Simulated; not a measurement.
# Y2Sn: one candidate structure, part 2 of 2

Where does Y2Sn go from the start given, MgGa2 type (P6_3/mmc, No. 194)?

DFT PBE, scalar-relativistic, plane waves, PAW. Earlier steps stand in the parts before.

### 4 Rough relaxation on the coarse mesh

The input, input.yaml:

```yaml
crystal:
  lattice:
    - [5.2868219913, 0.0, 0.0]
    - [-2.6434109957, 4.5785221498, 0.0]
    - [0.0, 0.0, 3.3301683266]
  atoms:
    - { symbol: "Y", position: [0.3333333333, 0.6666666667, 0.0] }
    - { symbol: "Y", position: [0.6666666667, 0.3333333333, 0.0] }
    - { symbol: Sn, position: [0.0, 0.0, 0.5] }
basis:
  ecutwfc: 420
kpoints:
  mp_grid: { grid: [6, 6, 6] }
hamiltonian:
  xc: pbe
scf:
  occupations: { method: gaussian, width: 0.1 }
  lower_state_search: "off"
output:
  forces: true
  stress: true
  eigenvalues: true
relax:
  adjacent_minimum: "off"
  f_tol: 0.04
  max_steps: 70
  cell: { stress_tol: 0.4 }
```

The run is started by

```bash
> dft run input.yaml --threads 1 --pin off --max-ram 2560MiB --backend cpu --events-out ev --progress --plain --runs-dir out
```

Log, cut to the lines that bear on the results:

```text
Warning: RAYON_NUM_THREADS=1 ignored (pool sized by the plan → 1); use --threads N
[...]
Pseudopotentials: kind: paw
Pseudopotential: Y, paw, valence charge 11, recommended cutoff 420 eV (normal), Y.paw
Pseudopotential: Sn, paw, valence charge 14, recommended cutoff 420 eV (normal), Sn.paw
Functional definition: PBE
[...]
Crystal: 3 atoms, lattice volume = 80.609 Å³
Basis set: ecut = 420 eV, 1577 PW (Γ), exchange–correlation on 72×72×48 points (8 copies of the dense FFT grid, shifted against one another)
Bands: 22, of which v1, the nominal top of the filled ones, is band 18 counted from 1 (17 counted from 0)
Symmetry: 24 space group operations
Space group: P6/mmm (ITA 191), of the structure as read, at distance tolerance 4.3e-5 Å
k-points: 28 of 216
[...]
SCF iter   1: F=—  HF=-13721.991987 eV  |F-HF|=—  |Δ(HF+E_count)|=         —  Δρ=4.37e-3  dr2=5.14e-2  ethr=1.77e-3  ⟨swp⟩=6.0  Hψ=2784  notcnv=0
[...]
  atom   2  Y     -0.00000000    -0.00000000     0.00000000
  atom   3  Sn     0.00000000    -0.00000000     0.00000000
[...]
--- Stress (GPa, compression-positive) ---
        0.042799      -0.000000       0.000000
       -0.000000       0.042799       0.000000
        0.000000       0.000000       0.251344
  P = ⅓ Tr σ = 0.1123 GPa (1.123 kbar)
--- Band table (eV; the first three rows and the last of 28) ---
[... band rows left out ...]
[...]
--- Relaxed structure (2 steps of the walk, 2 accepted, 1 SCFs on fresh bases) ---
  F+E_penalty+E_count = -13721.98570538 eV   max|allowed force component| = 1.465e-17 eV/Å   (the final SCF, on the basis selected at the relaxed cell)
  cell:  # Å, volume = 81.0355 Å³
    - [5.335679912856837, 2.913433205130543e-11, 0.0]
    - [-2.6678399564536495, 4.620834350981794, 0.0]
    - [0.0, 0.0, 3.2867374037203017]
  atoms:
    - { symbol: Y, position: [0.33333333333333326, 0.6666666666666665, 0.0] }
    - { symbol: Y, position: [0.6666666666666665, 0.33333333333333326, 0.0] }
    - { symbol: Sn, position: [3.1308705956187373e-37, 4.673827253496611e-36, 0.49999999999999994] }
```

Run time: 7.8 s. Hardware: 1 thread of Arm Neoverse V2, shared host; peak memory 0.36 GiB.

Relaxation path:

| step | energy from step 1 (eV/cell) | largest force component (eV/Å) | pressure (GPa) | volume (Å³) |
| --- | --- | --- | --- | --- |
| 1 | 0.0000 | 0.0000 | 0.28 | 80.61 |
| 2 | -0.0065 | 0.0000 | 0.11 | 81.04 |
| 3 | -0.0065 | 0.0000 | 0.11 | 81.04 |

Step 1 is the start. Step 3 repeats the geometry before it on a plane-wave basis chosen anew for that cell, so its energy need not be comparable with the rows above.

|  | before | after | change |
| --- | --- | --- | --- |
| a (Å) | 5.287 | 5.336 | +0.9 % |
| b (Å) | 5.287 | 5.336 | +0.9 % |
| c (Å) | 3.330 | 3.287 | -1.3 % |
| volume (Å³/atom) | 26.87 | 27.01 | +0.5 % |
| shortest distance (Å) | 3.052 | 3.081 | +0.9 % |
| space group (0.01 Å) | P6/mmm | P6/mmm | same |

Forces and stress were held to the start's 24 operations: a distortion of lower symmetry was not tested.

### 5 Full relaxation

The input, input.yaml:

```yaml
crystal:
  lattice:
    - [5.3356799129, 0.0, 0.0]
    - [-2.6678399564, 4.620834351, 0.0]
    - [0.0, 0.0, 3.2867374037]
  atoms:
    - { symbol: "Y", position: [0.3333333333, 0.6666666667, 0.0] }
    - { symbol: "Y", position: [0.6666666667, 0.3333333333, 0.0] }
    - { symbol: Sn, position: [0.0, 0.0, 0.5] }
basis:
  ecutwfc: 420
kpoints:
  mp_grid: { grid: [12, 12, 14] }
hamiltonian:
  xc: pbe
scf:
  occupations: { method: gaussian, width: 0.1 }
output:
  forces: true
  stress: true
  eigenvalues: true
relax:
  adjacent_minimum: "off"
  f_tol: 0.01
  max_steps: 80
  cell: { stress_tol: 0.05 }
```

The run is started by

```bash
> dft run input.yaml --threads 1 --pin off --max-ram 2560MiB --backend cpu --events-out ev --progress --plain --runs-dir out
```

Log, cut to the lines that bear on the results:

```text
Warning: RAYON_NUM_THREADS=1 ignored (pool sized by the plan → 1); use --threads N
[...]
[... 4 set-up lines as earlier in the session ...]
[...]
Crystal: 3 atoms, lattice volume = 81.035 Å³
Basis set: ecut = 420 eV, 1577 PW (Γ), exchange–correlation on 72×72×48 points (8 copies of the dense FFT grid, shifted against one another)
Bands: 22, of which v1, the nominal top of the filled ones, is band 18 counted from 1 (17 counted from 0)
[... 2 set-up lines as earlier in the session ...]
k-points: 152 of 2016
[...]
SCF iter   1: F=—  HF=-13721.994034 eV  |F-HF|=—  |Δ(HF+E_count)|=         —  Δρ=3.96e-3  dr2=4.38e-2  ethr=1.77e-3  ⟨swp⟩=6.0  Hψ=15175  notcnv=0
[...]
--- Stress (GPa, compression-positive) ---
        0.015763      -0.000000      -0.000000
       -0.000000       0.015763      -0.000000
        0.000000      -0.000000       0.008790
  P = ⅓ Tr σ = 0.0134 GPa (0.134 kbar)
--- Band table (eV; the first three rows and the last of 152) ---
[... band rows left out ...]
[...]
--- Relaxed structure (2 steps of the walk, 2 accepted, 1 SCFs on fresh bases) ---
  F+E_penalty+E_count = -13721.98331533 eV   max|allowed force component| = 5.551e-17 eV/Å   (the final SCF, on the basis selected at the relaxed cell)
  cell:  # Å, volume = 80.8354 Å³
    - [5.328828790067561, -2.8830439876693832e-11, 2.37468055180483e-34]
    - [-2.6644143950088126, 4.614901104630816, -1.1873402758912887e-34]
    - [9.751898563248346e-35, 4.875949281624173e-35, 3.2870601078943062]
  atoms:
    - { symbol: Y, position: [0.33333333333333326, 0.6666666666666666, 1.0986939941295282e-35] }
    - { symbol: Y, position: [0.6666666666666665, 0.33333333333333337, -1.8311566568825455e-35] }
    - { symbol: Sn, position: [1.1184231093708102e-35, 2.3155149026465707e-36, 0.5] }
```

Run time: 39 s. Hardware: 1 thread of Arm Neoverse V2, shared host; peak memory 0.51 GiB.

The steps of the relaxation:

| step | E - E(step 1) (eV/cell) | largest force component (eV/Å) | pressure (GPa) | volume (Å³) |
| --- | --- | --- | --- | --- |
| 1 | 0.0000 | 0.0000 | -0.10 | 81.04 |
| 2 | -0.0001 | 0.0000 | 0.01 | 80.84 |
| 3 | -0.0001 | 0.0000 | 0.01 | 80.84 |

Step 1 is the start. Step 3 repeats the geometry before it on a plane-wave basis chosen anew for that cell, so its energy need not be comparable with the rows above.

|  | before | after | change |
| --- | --- | --- | --- |
| a (Å) | 5.336 | 5.329 | -0.1 % |
| b (Å) | 5.336 | 5.329 | -0.1 % |
| c (Å) | 3.287 | 3.287 | 0.0 % |
| volume (Å³/atom) | 27.01 | 26.95 | -0.2 % |
| shortest distance (Å) | 3.081 | 3.077 | -0.1 % |
| space group (0.01 Å) | P6/mmm | P6/mmm | same |

The run keeps the 24 symmetry operations of the start, so it could not have lowered the symmetry.

### 6 A run with other settings

The input, input.yaml:

```yaml
crystal:
  lattice:
    - [5.3288287901, 0.0, 0.0]
    - [-2.664414395, 4.6149011046, 0.0]
    - [0.0, 0.0, 3.2870601079]
  atoms:
    - { symbol: "Y", position: [0.3333333333, 0.6666666667, 0.0] }
    - { symbol: "Y", position: [0.6666666667, 0.3333333333, 0.0] }
    - { symbol: Sn, position: [0.0, 0.0, 0.5] }
basis:
  ecutwfc: 420
kpoints:
  mp_grid: { grid: [12, 12, 14] }
hamiltonian:
  xc: pbe
scf:
  occupations: { method: gaussian, width: 0.1 }
  max_iter: 1
output:
  forces: true
  eigenvalues: true
  stress: true
```

The run is started by

```bash
> dft run input.yaml --threads 1 --pin off --max-ram 2560MiB --backend cpu --events-out ev --progress --plain --runs-dir out
```

Log:

```text
Warning: RAYON_NUM_THREADS=1 ignored (pool sized by the plan → 1); use --threads N
[... 9 set-up lines as earlier in the session ...]
Crystal: 3 atoms, lattice volume = 80.835 Å³
Basis set: ecut = 420 eV, 1577 PW (Γ), exchange–correlation on 72×72×48 points (8 copies of the dense FFT grid, shifted against one another)
Bands: 22, of which v1, the nominal top of the filled ones, is band 18 counted from 1 (17 counted from 0)
[... 2 set-up lines as earlier in the session ...]
k-points: 152 of 2016
[... 8 set-up lines as earlier in the session ...]
SCF iter   1: F=—  HF=-13721.994479 eV  |F-HF|=—  |Δ(HF+E_count)|=         —  Δρ=3.97e-3  dr2=4.36e-2  ethr=1.77e-3  ⟨swp⟩=4.5  Hψ=32128  notcnv=0
preconditioner: auto → Kerker (q_TF=auto, 2.384 Å⁻¹)  [metal: Δε(μ)=0.014 eV  Ē_g=4.100 eV  σ=0.100 eV  W_gap=0.08  n_scr=26 (ndim 8)  ℏωp=13.1 eV  f_vac=0.000  D(μ)=4.40/eV (n_scr^D=44)]
Error: did not converge after 1 iterations: dr2 = 4.36e-2 (threshold 1.00e-7), under the density mixer `msr1`, which `scf.mixing.algorithm: auto` chose by the deck's other keys (type `scf.mixing.algorithm: msr1` to keep it); raise `scf.max_iter`, which need not help a stalled SCF, or adjust the mixing (`scf.mixing`) or, under a smearing, its width (`scf.occupations.width`, in either direction: another width is another result); this SCF holds its density and magnetisation to the symmetry operations that it keeps, and cannot end on a state that breaks one of them: if the state sought breaks one, re-run with `crystal.symmetry.detect: false`, without `crystal.symmetry.time_reversal: true`, on a non-collinear deck whose state breaks time reversal, with `crystal.symmetry.time_reversal: false` beside it (there exact exchange or a DFT+U term alone can polarise the run; a magnetic state wants starting moments), where the deck allows it (that run may end on another state, and need not converge either); this run sums exchange and correlation on more points than the dense box has (`basis.xc_grid`), where a deck that converges on the dense box may not converge: try another level (where the key is left out runs that use forces, runs that use the stress, dielectric runs by a finite field, finite-displacement phonons, runs of phonons.displacement_patterns under a GGA or a meta-GGA, phonons by method: dfpt, dielectric runs by the response, runs on support functions, runs on PAW files under a meta-GGA or a hybrid on one, runs at kind: all_electron or under a hybrid on a GGA, runs under a text's formulas of a gradient, and runs on PAW files that evaluate rPW86 or Becke's exchange or LYP's correlation can take a finer level, which can go by the root key accuracy; a number is taken as typed), or, where it is served, `1`, the dense box, on which forces and the stress change with where the atoms sit on the grid; a lower level also moves a field's Born charges, by the response (dielectric, § Limitations, in the input reference) or by a finite field; under a meta-GGA, try another mixer (`scf.mixing.algorithm: anderson` or `broyden`); mind that the stability of the state on which such a run converges can go unchecked at the default of `scf.lower_state_search`; see `basis.xc_grid`, Limitations — the other mixer that `auto` picks from is left to try (`scf.mixing.algorithm: broyden`); it can need more iterations, either can converge an SCF that the other leaves open, and the two can end on different states; the input reference at `scf.mixing.algorithm` says more, and from which start to try it
```

Wall time 5.7 s (1 thread of Arm Neoverse V2, shared host); peak memory 0.44 GiB.

Residual by cycle in both runs. The quantity is the density residual dr2, in eV.

```
cycle  this run  step 5
    1    0.0436  0.0438
    2         -  0.0153
    3         -  1.8e-4
    4         -  7.2e-6
    5         -  2.4e-7
    6         -  1.2e-8
```

### 7 What went wrong

No self-consistency after 1 cycle. The density residual dr2 stood at 0.0436 eV (threshold 1.0e-7). Nothing that it prints is a result.

The suspect setting: scf.max_iter is 1. The run was allowed too few self-consistency cycles to reach its threshold.

Remedy: delete scf.max_iter (the default then holds).

### 8 Results

What follows sums up all 2 parts. Changes of volume or cell count from the first structure of part 1.

Formation energies count from the elements, computed with the same settings in runs not shown here.

```
                          quantity                                                                       value
                              cell  a = 5.329 Å, b = 5.329 Å, c = 3.287 Å, α = 90.00°, β = 90.00°, γ = 120.00°
                       space group                                                            P6/mmm (No. 191)
                            volume                                                               26.95 Å³/atom
                   gap on the mesh                                                                none (metal)
formation energy from the elements                                                              -0.140 eV/atom
```

The structure ended in another space group than at the start: P6_3/mmc to P6/mmm. With -0.14 eV/atom it lies under the elements, which doesn't yet make it stable against other compounds of them.
